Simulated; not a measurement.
# SiB2: what a guessed cell relaxes into, part 2 of 3

The task: take a trial cell of SiB2 to zero force and stress.

DFT PBE, scalar-relativistic, plane waves, PAW.

### 3 A loose first relaxation

input.yaml

```yaml
crystal:
  lattice:
    - [-1.56673016, 1.56673016, 3.87714464]
    - [1.56673016, -1.56673016, 3.87714464]
    - [1.56673016, 1.56673016, -3.87714464]
  atoms:
    - { symbol: Si, position: [0.75, 0.25, 0.5] }
    - { symbol: B, position: [0.37989923, 0.37989923, 0.0] }
    - { symbol: B, position: [0.62010077, 0.62010077, 0.0] }
basis:
  ecutwfc: 420
kpoints:
  mp_grid: { grid: [8, 8, 8] }
hamiltonian:
  xc: pbe
scf:
  occupations: { method: gaussian, width: 0.1 }
  lower_state_search: "off"
output:
  forces: true
  stress: true
  eigenvalues: true
relax:
  adjacent_minimum: "off"
  f_tol: 0.04
  max_steps: 70
  cell: { stress_tol: 0.4 }
```

On the command line:

```
> dft run input.yaml --threads 1 --pin off --max-ram 2560MiB --backend cpu --events-out ev --progress --plain --runs-dir out
```

What it wrote:

```text
Warning: RAYON_NUM_THREADS=1 ignored (pool sized by the plan → 1); use --threads N
basis.fft_grid_basis auto: the FFT boxes are laid along the combinations [[1, 0, 1], [0, 1, 1], [0, 0, 1]] of the cell's own vectors, 3.133, 3.133 and 4.466 Å long. The dense box has 24×24×30 points. Along the cell's own vectors, as sized, it would have 30×30×30, 1.56 times as many. Of the 8 symmetry operations that the crystal satisfies within crystal.symmetry.tolerance (time reversal apart; of a slab, those that keep its plane) the dense box along the cell's own vectors carries 8, and the one as laid loses 6 of those. basis.fft_grid_basis: typed keeps the cell's own vectors: state it where this run's energies or levels are differenced outside the engine with another run's, or held beside a run that keeps those vectors.
Engine: dft, x86_64-unknown-linux-gnu
Pseudopotentials: kind: paw
Pseudopotential: Si, paw, valence charge 4, recommended cutoff 420 eV (normal), Si.paw
Pseudopotential: B, paw, valence charge 3, recommended cutoff 420 eV (normal), B.paw
Functional definition: PBE
  parameter kappa = 0.804
  parameter beta = 0.06672455060314922
  exchange = pbe_x(kappa = kappa, mu = beta*pi^2/3)
  correlation = pbe_c(beta = beta)
Crystal: 3 atoms, lattice volume = 38.068 Å³
Basis set: ecut = 420 eV, 761 PW (Γ), FFT grids on a1+a3, a2+a3, a3, exchange–correlation on 48×48×60 points (8 copies of the dense FFT grid, shifted against one another)
Bands: 9, of which v1, the nominal top of the filled ones, is band 5 counted from 1 (4 counted from 0)
Symmetry: 8 space group operations
Space group: I-4m2 (ITA 119), of the structure as read, at distance tolerance 3.4e-5 Å
k-points: 59 of 512 (time reversal used)
Non-local potential: Si, projectors of the file, l = 0: 2, l = 1: 2, l = 2: 2
Non-local potential: B, projectors of the file, l = 0: 2, l = 1: 2, l = 2: 1
PAW form: soft (Blöchl's): semilocal exchange-correlation on the pseudo side does not see the compensation charge
PAW one-centre angular grid: Si, 110 points (default); XC on 64 Gauss nodes
PAW one-centre angular grid: B, 110 points (default); XC on 64 Gauss nodes
Initial density: superposition of atomic densities (neutral atoms: chi_scale 0, normalization atom), corrected by the library's trained network
Initial wavefunctions: pseudopotential atomic-orbital guess
Functional: x = pbe(κ = 0.804, μ = 0.2195149727645171), c = pbe(β = 0.06672455060314922)
SCF iter   1: F=—  HF=-944.195011 eV  |F-HF|=—  |Δ(HF+E_count)|=         —  Δρ=6.78e-3  dr2=1.58e-2  ethr=1.77e-3  ⟨swp⟩=5.5  Hψ=4180  notcnv=0
preconditioner: auto → Kerker (q_TF=auto, 2.183 Å⁻¹)  [metal: Δε(μ)=0.037 eV  Ē_g=9.398 eV  σ=0.100 eV  W_gap=0.21  n_scr=10 (ndim 8)  ℏωp=19.0 eV  f_vac=0.000  D(μ)=1.56/eV (n_scr^D=10)]
SCF iter   2: F=—  HF=-944.193121 eV  |F-HF|=—  |Δ(HF+E_count)|=   1.89e-3  Δρ=3.85e-3  dr2=5.60e-3  ethr=1.58e-4  ⟨swp⟩=1.0  Hψ=1003  notcnv=0
SCF iter   3: F=—  HF=-944.192308 eV  |F-HF|=—  |Δ(HF+E_count)|=   8.14e-4  Δρ=6.08e-4  dr2=1.51e-4  ethr=5.60e-5  ⟨swp⟩=2.0  Hψ=824  notcnv=0
SCF iter   4: F=—  HF=-944.192417 eV  |F-HF|=—  |Δ(HF+E_count)|=   1.09e-4  Δρ=1.78e-4  dr2=2.53e-5  ethr=1.51e-6  ⟨swp⟩=2.5  Hψ=820  notcnv=0
SCF iter   5: F=—  HF=-944.192446 eV  |F-HF|=—  |Δ(HF+E_count)|=   2.94e-5  Δρ=5.66e-5  dr2=1.38e-6  ethr=2.53e-7  ⟨swp⟩=2.4  Hψ=828  notcnv=0
SCF iter   6: F=-944.192448 eV  HF=-944.192448 eV  |F-HF|=5.89e-8  |Δ(HF+E_count)|=   1.67e-6  Δρ=9.85e-6  dr2=4.81e-8  ethr=1.00e-9  ⟨swp⟩=4.5  Hψ=2868  notcnv=0
SCF 1 converged in 6 iterations: F = -944.192448 eV  dr2 = 4.81e-8
relax step   1: F+E_penalty+E_count = -944.19244803 eV  Δ(F+E_penalty+E_count) = +0.000e0 eV  max|allowed force component| = 4.309e0 eV/Å  Δτ_max = 0.0000 Å  P = +21.867 GPa  Ω = 38.068 Å³  (6 SCF iters, dr2 threshold 1.00e-7 eV, accepted)
Crystal: 3 atoms, lattice volume = 40.238 Å³
Basis set: ecut = 420 eV, 817 PW (Γ), FFT grids on a1+a3, a2+a3, a3, exchange–correlation on 48×48×60 points (8 copies of the dense FFT grid, shifted against one another)
Initial density: handed on by an earlier stage of this run
Initial wavefunctions: those handed on with the density
iter 1 solved again at ethr=1.37e-3 eV; its pass at ethr=3.10e-3 eV (dr2=1.37e-1 eV) is discarded
SCF iter   1: F=—  HF=-945.251422 eV  |F-HF|=—  |Δ(HF+E_count)|=         —  Δρ=1.65e-2  dr2=1.39e-1  ethr=1.37e-3  ⟨swp⟩=1.0  Hψ=5083  notcnv=0
preconditioner: auto → Kerker (q_TF=auto, 2.163 Å⁻¹)  [metal: Δε(μ)=0.060 eV  Ē_g=9.327 eV  σ=0.100 eV  W_gap=0.33  n_scr=10 (ndim 8)  ℏωp=18.5 eV  f_vac=0.000  D(μ)=0.73/eV (n_scr^D=2)]
SCF iter   2: F=—  HF=-945.216183 eV  |F-HF|=—  |Δ(HF+E_count)|=   3.52e-2  Δρ=8.65e-3  dr2=3.76e-2  ethr=1.37e-3  ⟨swp⟩=1.0  Hψ=531  notcnv=0
SCF iter   3: F=—  HF=-945.204583 eV  |F-HF|=—  |Δ(HF+E_count)|=   1.16e-2  Δρ=9.31e-4  dr2=4.59e-4  ethr=3.76e-4  ⟨swp⟩=2.5  Hψ=921  notcnv=0
SCF iter   4: F=—  HF=-945.204697 eV  |F-HF|=—  |Δ(HF+E_count)|=   1.14e-4  Δρ=3.01e-4  dr2=6.12e-5  ethr=4.59e-6  ⟨swp⟩=2.4  Hψ=939  notcnv=0
SCF iter   5: F=—  HF=-945.204740 eV  |F-HF|=—  |Δ(HF+E_count)|=   4.25e-5  Δρ=7.28e-5  dr2=2.80e-6  ethr=6.12e-7  ⟨swp⟩=2.6  Hψ=846  notcnv=0
SCF iter   6: F=-945.204746 eV  HF=-945.204745 eV  |F-HF|=2.33e-7  |Δ(HF+E_count)|=   5.70e-6  Δρ=1.53e-5  dr2=1.28e-7  ethr=3.00e-9  ⟨swp⟩=7.0  Hψ=3212  notcnv=0
SCF 2 converged in 6 iterations: F = -945.204746 eV  dr2 = 1.28e-7
relax step   2: F+E_penalty+E_count = -945.20474559 eV  Δ(F+E_penalty+E_count) = -1.012e0 eV  max|allowed force component| = 2.412e0 eV/Å  Δτ_max = 0.0390 Å  P = +10.291 GPa  Ω = 40.238 Å³  energy of the carried Pulay correction = -1.683e-3 eV  (6 SCF iters, dr2 threshold 3.00e-7 eV, accepted)
Crystal: 3 atoms, lattice volume = 41.129 Å³
Basis set: ecut = 420 eV, 795 PW (Γ), FFT grids on a1+a3, a2+a3, a3, exchange–correlation on 48×48×60 points (8 copies of the dense FFT grid, shifted against one another)
SCF iter   1: F=—  HF=-945.677028 eV  |F-HF|=—  |Δ(HF+E_count)|=         —  Δρ=2.53e-2  dr2=3.41e-1  ethr=3.10e-3  ⟨swp⟩=5.7  Hψ=4079  notcnv=0
preconditioner: auto → none  [insulator: Δε(μ)=0.147 eV  Ē_g=9.416 eV  σ=0.100 eV  W_gap=0.58  n_scr=10 (ndim 8)  ℏωp=18.3 eV  f_vac=0.000  D(μ)=0.55/eV (n_scr^D=0)  ε∞_Penn≈4.8]
SCF iter   2: F=—  HF=-945.564091 eV  |F-HF|=—  |Δ(HF+E_count)|=   1.13e-1  Δρ=7.17e-3  dr2=2.04e-2  ethr=3.10e-3  ⟨swp⟩=2.6  Hψ=1378  notcnv=0  defer=1
SCF iter   3: F=—  HF=-945.559261 eV  |F-HF|=—  |Δ(HF+E_count)|=   4.83e-3  Δρ=3.26e-3  dr2=2.37e-3  ethr=2.04e-4  ⟨swp⟩=2.5  Hψ=832  notcnv=0  defer=1
SCF iter   4: F=—  HF=-945.558992 eV  |F-HF|=—  |Δ(HF+E_count)|=   2.68e-4  Δρ=6.16e-4  dr2=7.75e-5  ethr=2.37e-5  ⟨swp⟩=1.6  Hψ=678  notcnv=0  defer=1
SCF iter   5: F=—  HF=-945.558992 eV  |F-HF|=—  |Δ(HF+E_count)|=   2.79e-7  Δρ=8.16e-5  dr2=9.53e-7  ethr=7.75e-7  ⟨swp⟩=2.3  Hψ=828  notcnv=0  defer=1
SCF iter   6: F=-945.558994 eV  HF=-945.558994 eV  |F-HF|=1.14e-9  |Δ(HF+E_count)|=   1.40e-6  Δρ=7.85e-6  dr2=2.17e-8  ethr=3.00e-9  ⟨swp⟩=6.6  Hψ=3039  notcnv=0
SCF 3 converged in 6 iterations: F = -945.558994 eV  dr2 = 2.17e-8
relax step   3: F+E_penalty+E_count = -945.55899359 eV  Δ(F+E_penalty+E_count) = -3.542e-1 eV  max|allowed force component| = 1.045e0 eV/Å  Δτ_max = 0.0540 Å  P = +8.073 GPa  Ω = 41.129 Å³  energy of the carried Pulay correction = -2.348e-3 eV  (6 SCF iters, dr2 threshold 3.00e-7 eV, accepted)
Crystal: 3 atoms, lattice volume = 43.312 Å³
Basis set: ecut = 420 eV, 819 PW (Γ), FFT grids on a1+a3, a2+a3, a3, exchange–correlation on 48×48×60 points (8 copies of the dense FFT grid, shifted against one another)
iter 1 solved again at ethr=1.16e-3 eV; its pass at ethr=3.10e-3 eV (dr2=1.16e-1 eV) is discarded
SCF iter   1: F=—  HF=-945.673084 eV  |F-HF|=—  |Δ(HF+E_count)|=         —  Δρ=1.34e-2  dr2=1.16e-1  ethr=1.16e-3  ⟨swp⟩=1.0  Hψ=4975  notcnv=0
preconditioner: auto → Kerker (q_TF=auto, 2.137 Å⁻¹)  [metal: Δε(μ)=0.064 eV  Ē_g=9.062 eV  σ=0.100 eV  W_gap=0.33  n_scr=10 (ndim 8)  ℏωp=17.8 eV  f_vac=0.001  D(μ)=0.73/eV (n_scr^D=0)]
SCF iter   2: F=—  HF=-945.642636 eV  |F-HF|=—  |Δ(HF+E_count)|=   3.04e-2  Δρ=6.21e-3  dr2=2.60e-2  ethr=1.16e-3  ⟨swp⟩=2.8  Hψ=806  notcnv=0
preconditioner: auto → none  [insulator: Δε(μ)=0.105 eV  Ē_g=9.082 eV  σ=0.100 eV  W_gap=0.51  n_scr=10 (ndim 8)  ℏωp=17.8 eV  f_vac=0.001  D(μ)=0.61/eV (n_scr^D=0)  ε∞_Penn≈4.9]
SCF iter   3: F=—  HF=-945.635222 eV  |F-HF|=—  |Δ(HF+E_count)|=   7.41e-3  Δρ=7.47e-4  dr2=2.70e-4  ethr=2.60e-4  ⟨swp⟩=2.6  Hψ=809  notcnv=0
SCF iter   4: F=—  HF=-945.635306 eV  |F-HF|=—  |Δ(HF+E_count)|=   8.39e-5  Δρ=2.23e-4  dr2=1.97e-5  ethr=2.70e-6  ⟨swp⟩=2.2  Hψ=882  notcnv=0
SCF iter   5: F=-945.635325 eV  HF=-945.635324 eV  |F-HF|=2.65e-7  |Δ(HF+E_count)|=   1.80e-5  Δρ=2.28e-5  dr2=1.97e-7  ethr=3.00e-9  ⟨swp⟩=5.7  Hψ=3501  notcnv=0
SCF 4 converged in 5 iterations: F = -945.635325 eV  dr2 = 1.97e-7
relax step   4: F+E_penalty+E_count = -945.63532458 eV  Δ(F+E_penalty+E_count) = -7.633e-2 eV  max|allowed force component| = 4.330e-1 eV/Å  Δτ_max = 0.0389 Å  P = +0.860 GPa  Ω = 43.312 Å³  energy of the carried Pulay correction = -3.914e-3 eV  (5 SCF iters, dr2 threshold 3.00e-7 eV, accepted)
Crystal: 3 atoms, lattice volume = 43.618 Å³
iter 1 solved again at ethr=1.69e-5 eV; its pass at ethr=3.10e-3 eV (dr2=1.69e-3 eV) is discarded
SCF iter   1: F=—  HF=-945.641167 eV  |F-HF|=—  |Δ(HF+E_count)|=         —  Δρ=1.93e-3  dr2=1.86e-3  ethr=1.69e-5  ⟨swp⟩=1.0  Hψ=4266  notcnv=0
preconditioner: auto → none  [insulator: Δε(μ)=0.149 eV  Ē_g=9.079 eV  σ=0.100 eV  W_gap=0.70  n_scr=10 (ndim 8)  ℏωp=17.8 eV  f_vac=0.000  D(μ)=0.62/eV (n_scr^D=0)  ε∞_Penn≈4.8]
SCF iter   2: F=—  HF=-945.640575 eV  |F-HF|=—  |Δ(HF+E_count)|=   5.92e-4  Δρ=6.43e-4  dr2=1.34e-4  ethr=1.69e-5  ⟨swp⟩=2.2  Hψ=756  notcnv=0
SCF iter   3: F=—  HF=-945.640528 eV  |F-HF|=—  |Δ(HF+E_count)|=   4.67e-5  Δρ=2.80e-4  dr2=1.64e-5  ethr=1.34e-6  ⟨swp⟩=2.4  Hψ=833  notcnv=0
SCF iter   4: F=—  HF=-945.640528 eV  |F-HF|=—  |Δ(HF+E_count)|=   7.88e-8  Δρ=4.26e-5  dr2=3.02e-7  ethr=1.64e-7  ⟨swp⟩=1.9  Hψ=718  notcnv=0
SCF iter   5: F=-945.640528 eV  HF=-945.640528 eV  |F-HF|=6.76e-9  |Δ(HF+E_count)|=   1.99e-7  Δρ=6.23e-6  dr2=8.10e-9  ethr=3.00e-9  ⟨swp⟩=5.1  Hψ=2726  notcnv=0
SCF 5 converged in 5 iterations: F = -945.640528 eV  dr2 = 8.10e-9
relax step   5: F+E_penalty+E_count = -945.64052796 eV  Δ(F+E_penalty+E_count) = -5.203e-3 eV  max|allowed force component| = 8.823e-2 eV/Å  Δτ_max = 0.0079 Å  P = +0.301 GPa  Ω = 43.618 Å³  energy of the carried Pulay correction = -4.127e-3 eV  (5 SCF iters, dr2 threshold 3.00e-7 eV, accepted)
Crystal: 3 atoms, lattice volume = 43.749 Å³
iter 1 solved again at ethr=9.87e-7 eV; its pass at ethr=3.10e-3 eV (dr2=9.87e-5 eV) is discarded
SCF iter   1: F=—  HF=-945.640931 eV  |F-HF|=—  |Δ(HF+E_count)|=         —  Δρ=5.30e-4  dr2=9.83e-5  ethr=9.87e-7  ⟨swp⟩=2.5  Hψ=4503  notcnv=0
preconditioner: auto → none  [insulator: Δε(μ)=0.123 eV  Ē_g=9.066 eV  σ=0.100 eV  W_gap=0.61  n_scr=10 (ndim 8)  ℏωp=17.8 eV  f_vac=0.000  D(μ)=0.62/eV (n_scr^D=0)  ε∞_Penn≈4.8]
SCF iter   2: F=—  HF=-945.640896 eV  |F-HF|=—  |Δ(HF+E_count)|=   3.53e-5  Δρ=2.36e-4  dr2=1.26e-5  ethr=9.83e-7  ⟨swp⟩=2.1  Hψ=775  notcnv=0
SCF iter   3: F=—  HF=-945.640899 eV  |F-HF|=—  |Δ(HF+E_count)|=   3.27e-6  Δρ=7.18e-5  dr2=1.34e-6  ethr=1.26e-7  ⟨swp⟩=2.0  Hψ=825  notcnv=0
SCF iter   4: F=-945.640899 eV  HF=-945.640899 eV  |F-HF|=5.22e-9  |Δ(HF+E_count)|=   1.87e-7  Δρ=1.64e-5  dr2=8.54e-8  ethr=3.00e-9  ⟨swp⟩=6.2  Hψ=2884  notcnv=0
SCF 6 converged in 4 iterations: F = -945.640899 eV  dr2 = 8.54e-8
relax step   6: F+E_penalty+E_count = -945.64089943 eV  Δ(F+E_penalty+E_count) = -3.715e-4 eV  max|allowed force component| = 2.548e-2 eV/Å  Δτ_max = 0.0038 Å  P = +0.048 GPa  Ω = 43.749 Å³  energy of the carried Pulay correction = -4.218e-3 eV  (4 SCF iters, dr2 threshold 3.00e-7 eV, accepted)
Initial wavefunctions: pseudopotential atomic-orbital guess (no wavefunctions were taken with the density)
iter 1 solved again at ethr=3.31e-7 eV; its pass at ethr=3.10e-3 eV (dr2=3.31e-5 eV) is discarded
SCF iter   1: F=—  HF=-945.657241 eV  |F-HF|=—  |Δ(HF+E_count)|=         —  Δρ=5.66e-4  dr2=1.64e-5  ethr=3.31e-7  ⟨swp⟩=3.2  Hψ=5800  notcnv=0
preconditioner: auto → none  [insulator: Δε(μ)=0.122 eV  Ē_g=9.065 eV  σ=0.100 eV  W_gap=0.61  n_scr=10 (ndim 8)  ℏωp=17.8 eV  f_vac=0.000  D(μ)=0.62/eV (n_scr^D=0)  ε∞_Penn≈4.8]
SCF iter   2: F=—  HF=-945.657348 eV  |F-HF|=—  |Δ(HF+E_count)|=   1.07e-4  Δρ=2.92e-4  dr2=4.23e-6  ethr=1.64e-7  ⟨swp⟩=2.0  Hψ=825  notcnv=0
SCF iter   3: F=—  HF=-945.657394 eV  |F-HF|=—  |Δ(HF+E_count)|=   4.56e-5  Δρ=4.78e-5  dr2=7.28e-7  ethr=4.23e-8  ⟨swp⟩=2.0  Hψ=826  notcnv=0
SCF iter   4: F=—  HF=-945.657396 eV  |F-HF|=—  |Δ(HF+E_count)|=   2.61e-6  Δρ=4.97e-6  dr2=3.22e-9  ethr=7.28e-9  ⟨swp⟩=2.1  Hψ=796  notcnv=0
SCF iter   5: F=-945.657396 eV  HF=-945.657396 eV  |F-HF|=5.95e-10  |Δ(HF+E_count)|=   1.15e-8  Δρ=1.25e-6  dr2=1.67e-10  ethr=1.92e-11  ⟨swp⟩=5.4  Hψ=2447  notcnv=0
SCF 7 converged in 5 iterations: F = -945.657396 eV  dr2 = 1.67e-10
relax step   7: F+E_penalty+E_count = -945.65739649 eV  Δ(F+E_penalty+E_count) = -1.650e-2 eV  max|allowed force component| = 2.815e-2 eV/Å  Δτ_max = 0.0000 Å  P = +0.398 GPa  Ω = 43.749 Å³  stress off target by 6.28e-1 GPa  SCF on the basis re-selected at this cell (its energy is not comparable with the rows above)  (5 SCF iters)
basis re-selected at this cell: Δ(F+E_penalty+E_count) = -1.650e-2 eV, ΔP = +0.350 GPa vs the last step (what re-selecting the basis moved, of the pressure what is left beyond the Pulay correction that the steps carried, after the strain that the cell walked since its last selection, with what the two solves' SCF thresholds leave and, on support functions, any second-order correction that the steps lacked; it is no measure of the basis error at this ecutwfc). This SCF's stress stands 6.28e-1 GPa from its target on what of the cell is left free (relax.cell.stress_tol is 4.00e-1 GPa) and its largest allowed force component is 2.82e-2 eV/Å (relax.f_tol is 4.00e-2 eV/Å): not within both, so this SCF does not close the relaxation
Crystal: 3 atoms, lattice volume = 43.926 Å³
iter 1 solved again at ethr=1.82e-6 eV; its pass at ethr=3.10e-3 eV (dr2=1.82e-4 eV) is discarded
SCF iter   1: F=—  HF=-945.657813 eV  |F-HF|=—  |Δ(HF+E_count)|=         —  Δρ=5.90e-4  dr2=1.75e-4  ethr=1.82e-6  ⟨swp⟩=2.6  Hψ=4516  notcnv=0
preconditioner: auto → none  [insulator: Δε(μ)=0.131 eV  Ē_g=9.046 eV  σ=0.100 eV  W_gap=0.64  n_scr=10 (ndim 8)  ℏωp=17.7 eV  f_vac=0.000  D(μ)=0.63/eV (n_scr^D=0)  ε∞_Penn≈4.8]
SCF iter   2: F=—  HF=-945.657749 eV  |F-HF|=—  |Δ(HF+E_count)|=   6.42e-5  Δρ=2.10e-4  dr2=1.83e-5  ethr=1.75e-6  ⟨swp⟩=2.0  Hψ=815  notcnv=0
SCF iter   3: F=—  HF=-945.657747 eV  |F-HF|=—  |Δ(HF+E_count)|=   1.73e-6  Δρ=4.74e-5  dr2=1.08e-6  ethr=1.83e-7  ⟨swp⟩=2.0  Hψ=825  notcnv=0
SCF iter   4: F=-945.657747 eV  HF=-945.657747 eV  |F-HF|=4.29e-8  |Δ(HF+E_count)|=   2.21e-8  Δρ=1.68e-5  dr2=6.99e-8  ethr=3.00e-9  ⟨swp⟩=6.3  Hψ=2911  notcnv=0
SCF 8 converged in 4 iterations: F = -945.657747 eV  dr2 = 6.99e-8
relax step   8: F+E_penalty+E_count = -945.65774741 eV  Δ(F+E_penalty+E_count) = -3.509e-4 eV  max|allowed force component| = 3.526e-3 eV/Å  Δτ_max = 0.0010 Å  P = -0.005 GPa  Ω = 43.926 Å³  energy of the carried Pulay correction = -1.132e-4 eV  (4 SCF iters, dr2 threshold 3.00e-7 eV, accepted)
iter 1 solved again at ethr=1.72e-7 eV; its pass at ethr=3.10e-3 eV (dr2=1.72e-5 eV) is discarded
SCF iter   1: F=—  HF=-945.657880 eV  |F-HF|=—  |Δ(HF+E_count)|=         —  Δρ=2.02e-5  dr2=7.94e-8  ethr=1.72e-7  ⟨swp⟩=3.1  Hψ=5854  notcnv=0
preconditioner: auto → none  [insulator: Δε(μ)=0.127 eV  Ē_g=9.047 eV  σ=0.100 eV  W_gap=0.63  n_scr=10 (ndim 8)  ℏωp=17.7 eV  f_vac=0.000  D(μ)=0.63/eV (n_scr^D=0)  ε∞_Penn≈4.8]
SCF iter   2: F=—  HF=-945.657859 eV  |F-HF|=—  |Δ(HF+E_count)|=   2.14e-5  Δρ=1.01e-5  dr2=1.88e-8  ethr=7.94e-10  ⟨swp⟩=2.4  Hψ=836  notcnv=0
SCF iter   3: F=—  HF=-945.657859 eV  |F-HF|=—  |Δ(HF+E_count)|=   7.22e-8  Δρ=2.93e-6  dr2=3.36e-9  ethr=1.88e-10  ⟨swp⟩=2.8  Hψ=870  notcnv=0
SCF iter   4: F=-945.657859 eV  HF=-945.657859 eV  |F-HF|=3.63e-11  |Δ(HF+E_count)|=   3.45e-9  Δρ=2.37e-7  dr2=1.32e-11  ethr=1.92e-11  ⟨swp⟩=5.7  Hψ=2503  notcnv=0
SCF 9 converged in 4 iterations: F = -945.657859 eV  dr2 = 1.32e-11
relax step   9: F+E_penalty+E_count = -945.65785858 eV  Δ(F+E_penalty+E_count) = -1.112e-4 eV  max|allowed force component| = 3.824e-3 eV/Å  Δτ_max = 0.0000 Å  P = -0.005 GPa  Ω = 43.926 Å³  stress off target by 5.66e-3 GPa  SCF on the basis re-selected at this cell (its energy is not comparable with the rows above)  (4 SCF iters)
basis re-selected at this cell: Δ(F+E_penalty+E_count) = -1.112e-4 eV, ΔP = +0.000 GPa vs the last step (what re-selecting the basis moved, of the pressure what is left beyond the Pulay correction that the steps carried, after the strain that the cell walked since its last selection, with what the two solves' SCF thresholds leave and, on support functions, any second-order correction that the steps lacked; it is no measure of the basis error at this ecutwfc). This SCF's stress stands 5.66e-3 GPa from its target on what of the cell is left free (relax.cell.stress_tol is 4.00e-1 GPa) and its largest allowed force component is 3.82e-3 eV/Å (relax.f_tol is 4.00e-2 eV/Å): within both
SCF converged after 4 iterations
Free energy (F): -945.657859 eV
Harris-Foulkes:  -945.657859 eV  (|F-HF|=3.63e-11)
Internal energy: -945.654722 eV  (E = F + TS)
E sigma→0 (E₀):  -945.656290 eV
Entropy (-TS):   -0.003137 eV (-1.046 meV/atom)
Fermi energy:    4.687460 eV
--- Per-component energies (eV) ---
  E_band       = -2.271414
  E_kinetic    = 131.254962
  E_local      = -128.173592  (includes V_loc(G=0)·N_el)
  E_nonlocal   = 51.768856
  E_hartree    = 35.123874
  E_xc         = -116.791973
  E_vxc        = -119.351565  (∫ρ·V_xc dr)
  E_paw        = -670.156606  (= ΣΔE_a)
  E_vpaw       = -8.017833  (= ΣTr[D̂ρ^β])
  E_aug_tail   = 0.000001  (compensation charges beyond the density's cutoff)
  E_ewald      = -248.680243
  E_smearing   = -0.003137  (= −TS)
  E_closure    = -0.000000  (closes the sum)
  Σ components = -945.657859   (vs F -945.657859, Δ=0.00e0)
--- Forces (eV/Å), atoms counted from 1 ---
  atom   1  Si    -0.00000000     0.00000000     0.00000000
  atom   2  B      0.00000000     0.00000000    -0.00382444
  atom   3  B      0.00000000     0.00000000     0.00382444
  max |Σ_I F_I| component: 2.22e-16 eV/Å
--- Stress (GPa, compression-positive) ---
       -0.005665       0.000000       0.000000
        0.000000      -0.005665       0.000000
        0.000000       0.000000      -0.003624
  P = ⅓ Tr σ = -0.0050 GPa (-0.050 kbar)
--- Band table (eV; the first three rows and the last of 59) ---
  k-point 0: bands = ["-6.9217", "0.7814", "1.9470", "3.5789", "3.5789", "6.0571", "6.0571", "7.6032", "10.2239"]
  k-point 1: bands = ["-6.6354", "0.6356", "1.4815", "3.0778", "3.1853", "5.6089", "6.1147", "8.7313", "11.3123"]
  k-point 2: bands = ["-5.8006", "-0.0357", "0.5650", "2.3820", "2.5252", "4.8371", "6.6189", "10.7682", "11.0711"]
  k-point 58: bands = ["-5.2069", "-3.9282", "2.2180", "2.2180", "5.0856", "7.5624", "8.4772", "9.8991", "9.8991"]
--- Relaxed structure (7 steps of the walk, 7 accepted, 2 SCFs on fresh bases) ---
  F+E_penalty+E_count = -945.65785858 eV   max|allowed force component| = 3.824e-3 eV/Å   (the final SCF, on the basis selected at the relaxed cell)
  cell:  # Å, volume = 43.9258 Å³
    - [-1.7594477433612041, 1.7594477433612041, 3.5473758685020047]
    - [1.7594477433612041, -1.7594477433612041, 3.5473758685020047]
    - [1.7594477433612041, 1.7594477433612041, -3.5473758685020047]
  atoms:
    - { symbol: Si, position: [0.75, 0.25, 0.5] }
    - { symbol: B, position: [0.3882783063084991, 0.3882783063084991, -6.526928729496735e-33] }
    - { symbol: B, position: [0.6117216936915008, 0.6117216936915008, -1.1787822812753817e-33] }
```

Run time: 16 s. Hardware: 1 thread of Intel Xeon Platinum 8488C (Sapphire Rapids), shared host; peak memory 0.4 GiB.

The steps of the relaxation:

| step | E - E(step 1) (eV/cell) | largest force component (eV/Å) | pressure (GPa) | volume (Å³) |
| --- | --- | --- | --- | --- |
| 1 | 0.0000 | 4.3089 | 21.87 | 38.07 |
| 2 | -1.0123 | 2.4122 | 10.29 | 40.24 |
| 3 | -1.3665 | 1.0445 | 8.07 | 41.13 |
| 4 | -1.4429 | 0.4330 | 0.86 | 43.31 |
| 5 | -1.4481 | 0.0882 | 0.30 | 43.62 |
| 6 | -1.4485 | 0.0255 | 0.05 | 43.75 |
| 7 | -1.4649 | 0.0282 | 0.40 | 43.75 |
| 8 | -1.4653 | 0.0035 | -0.01 | 43.93 |
| 9 | -1.4654 | 0.0038 | 0.00 | 43.93 |

Step 1 is the start. Steps 7, 9 each repeat the geometry before them on a plane-wave basis chosen anew, so the energy can jump there without any move.

Lengths and angles in the start's conventional setting:

|  | before | after | change |
| --- | --- | --- | --- |
| a (Å) | 3.133 | 3.519 | +12.3 % |
| b (Å) | 3.133 | 3.519 | +12.3 % |
| c (Å) | 7.754 | 7.095 | -8.5 % |
| volume (Å³/atom) | 12.69 | 14.64 | +15.4 % |
| shortest distance (Å) | 1.863 | 1.585 | -14.9 % |
| space group (0.01 Å) | I-4m2 | I-4m2 | same |

The run keeps the 8 symmetry operations of the start, so it could not have lowered the symmetry.

(Continued in part 3 of 3.)
